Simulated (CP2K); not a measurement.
# CuF2 (SMILES [F][Cu][F]), run twice

Wanted: energy and forces of CuF2, GFN1-xTB.

Program for the calculation: CP2K 2026.2.

1 further run of the same task is left out (it didn't finish).

## Step 1: The system as given

CuF2 has 3 atoms, charge 0, and is taken as a doublet. SMILES: `[F][Cu][F]`. Geometry: a GFN2-xTB relaxation, a rough one for these elements and not checked as a minimum.

Bond lengths: Cu1–F2 1.701 Å, Cu1–F3 1.700 Å. Angles: F2–Cu1–F3 180.0°.

## Step 2: First attempt

The input, run.inp:

```
&GLOBAL
 PROJECT_NAME run
 RUN_TYPE ENERGY_FORCE
 PRINT_LEVEL MEDIUM
&END

&FORCE_EVAL
 METHOD QUICKSTEP
 &DFT
  &QS
   METHOD XTB
   EPS_DEFAULT 1.0E-10
   &XTB
    GFN_TYPE TBLITE
    &TBLITE
     METHOD GFN1
    &END
    CHECK_ATOMIC_CHARGES F
   &END
  &END
  &POISSON
   PERIODIC NONE
   POISSON_SOLVER ANALYTIC
  &END
  &SCF
   SCF_GUESS ATOMIC
   EPS_SCF 1.0E-06
   MAX_SCF 150
   ADDED_MOS 4
   &DIAGONALIZATION
    ALGORITHM STANDARD
   &END
   &MIXING
    METHOD DIRECT_P_MIXING
    ALPHA 0.4
   &END
   &SMEAR ON
    METHOD FERMI_DIRAC
    ELECTRONIC_TEMPERATURE [K] 300
   &END
  &END
  &PRINT
   &MOMENTS
    PERIODIC F
    REFERENCE COM
    MAX_MOMENT 1
   &END
   &MO ON
    ENERGIES T
    OCCUPATION_NUMBERS T
    NDIGITS 6
    &EACH
     QS_SCF 0
    &END
    ADD_LAST NUMERIC
   &END
   &HIRSHFELD OFF
   &END
  &END
 &END
 &SUBSYS
  &CELL
   ABC 16 16 19.4
   PERIODIC NONE
  &END
  &COORD
   Cu     0.000170     0.000100    -0.000210
   F     -0.016560    -0.020420     1.700130
   F      0.016390     0.020320    -1.699920
  &END
  &TOPOLOGY
   &CENTER_COORDINATES
   &END
  &END
 &END
 &PRINT
  &FORCES ON
  &END
 &END
&END
```

The run is started by

```sh
$ OMP_NUM_THREADS=1 cp2k.psmp -i run.inp -o run.out
```

Output:

```text
CP2K| version string:                                       CP2K version 2026.2
[...]
 GLOBAL| Method name                                                        CP2K
[...]
 GLOBAL| Run type                                                   ENERGY_FORCE
[...]
                             - Atoms:                                          3
[...]
                             - Spherical basis functions:                     17
[...]
 Number of electrons:                                                         25
[...]
  *** SCF run converged in    10 steps ***
[...]
  Fermi energy:                                                -0.38904731741834
[...]
 TB_DIPOLE| Moment [Debye]          0.00120154       0.00071461      -0.00271451
 TB_DIPOLE| Derivative [a.u.]       0.00000000       0.00000000       0.00000000
[...]
 ENERGY| Total FORCE_EVAL ( QS ) energy [hartree]            -14.795790621999750
 FORCES| Atomic forces [hartree/bohr]
 FORCES|   Atom     x               y               z               |f|
 FORCES|      1 -1.30359196E-05 -9.03163637E-06  2.30560163E-04   2.31104942E-04
 FORCES|      2 -4.91314415E-05 -6.43007005E-05  5.62873915E-03   5.62932082E-03
 FORCES|      3  6.21673612E-05  7.33323369E-05 -5.85929931E-03   5.86008795E-03
 FORCES| Sum     1.08420217E-19  5.42101086E-20  1.12757026E-17
 FORCES| Total atomic force                                       1.12763541E-17
[...]
```

Run time: 1.3 s. Hardware: 1 thread of Intel Xeon Platinum 8259CL at 2.50GHz (Skylake/Cascade Lake), shared host; peak memory 0.19 GiB.

## Step 3: Diagnosis

The program ended normally, but the settings are unsound, so its numbers aren't properties of the molecule.

The fault: the electron count doesn't fit the spin or reference typed: an even count needs an odd multiplicity, an odd count an even one. To mend it: reference UKS in place of RKS.

## Step 4: The mended input

The input, gas.inp:

```
&GLOBAL
  PROJECT gas
  RUN_TYPE ENERGY_FORCE
  PRINT_LEVEL MEDIUM
&END

&FORCE_EVAL
  METHOD Quickstep
  &DFT
    MULTIPLICITY 2
    UNRESTRICTED_KOHN_SHAM T
    &QS
      METHOD XTB
      EPS_DEFAULT 1.0E-10
      &XTB
        GFN_TYPE TBLITE
        &TBLITE
          METHOD GFN1
        &END
        CHECK_ATOMIC_CHARGES F
      &END
    &END
    &POISSON
      PERIODIC NONE
      POISSON_SOLVER ANALYTIC
    &END
    &SCF
      SCF_GUESS ATOMIC
      EPS_SCF 1.0E-06
      MAX_SCF 150
      ADDED_MOS 4
      &DIAGONALIZATION
        ALGORITHM STANDARD
      &END
      &MIXING
        METHOD DIRECT_P_MIXING
        ALPHA 0.4
      &END
      &SMEAR ON
        METHOD FERMI_DIRAC
        ELECTRONIC_TEMPERATURE [K] 300
      &END
    &END
    &PRINT
      &MOMENTS
        PERIODIC F
        REFERENCE COM
        MAX_MOMENT 1
      &END
      &MO ON
        ENERGIES T
        OCCUPATION_NUMBERS T
        NDIGITS 6
        &EACH
          QS_SCF 0
        &END
        ADD_LAST NUMERIC
      &END
      &HIRSHFELD OFF
      &END
    &END
  &END
  &SUBSYS
    &CELL
      ABC 16 16 19.4
      PERIODIC NONE
    &END
    &COORD
      Cu     0.000170     0.000100    -0.000210
      F     -0.016560    -0.020420     1.700130
      F      0.016390     0.020320    -1.699920
    &END
    &TOPOLOGY
      &CENTER_COORDINATES
      &END
    &END
  &END
  &PRINT
    &FORCES ON
    &END
  &END
&END
```

The run is started by

```sh
$ OMP_NUM_THREADS=1 cp2k.psmp gas.inp > gas.out
```

Output:

```text
CP2K| version string:                                       CP2K version 2026.2
[...]
 GLOBAL| Method name                                                        CP2K
[...]
 GLOBAL| Run type                                                   ENERGY_FORCE
[...]
                             - Atoms:                                          3
[...]
                             - Spherical basis functions:                     17
[...]
 Number of electrons:                                                         13
[...]
  *** SCF run converged in    13 steps ***
[...]
  Fermi energy:                                                -0.38915934996614
[...]
 TB_DIPOLE| Moment [Debye]          0.00120115       0.00071439      -0.00271450
 TB_DIPOLE| Derivative [a.u.]       0.00000000       0.00000000       0.00000000
[...]
 ENERGY| Total FORCE_EVAL ( QS ) energy [hartree]            -14.800186736123337
 FORCES| Atomic forces [hartree/bohr]
 FORCES|   Atom     x               y               z               |f|
 FORCES|      1 -1.34569148E-05 -9.26729098E-06  2.29194372E-04   2.29776046E-04
 FORCES|      2 -4.16443499E-05 -5.51858626E-05  4.87854907E-03   4.87903891E-03
 FORCES|      3  5.51012647E-05  6.44531535E-05 -5.10774344E-03   5.10844726E-03
 FORCES| Sum    -4.06575815E-20  1.49077799E-19 -1.90819582E-17
 FORCES| Total atomic force                                       1.90825839E-17
[...]
```

Wall time 1.1 s (1 thread of Intel Xeon Platinum 8259CL at 2.50GHz (Skylake/Cascade Lake), shared host); peak memory 0.19 GiB.

## Step 5: What came out

Level: GFN1-xTB.

| quantity | value |
| --- | --- |
| total energy | -14.80019 Eh |
| dipole moment (from atomic charges alone) | 0.00 D |
| HOMO energy (highest over α and β) | -10.73 eV |
| LUMO energy (lowest over α and β) | -10.45 eV |
| largest force on an atom | 0.263 eV/Å |

In words: The largest force is 0.26 eV/Å: the shape isn't a stationary point for this species at this level.
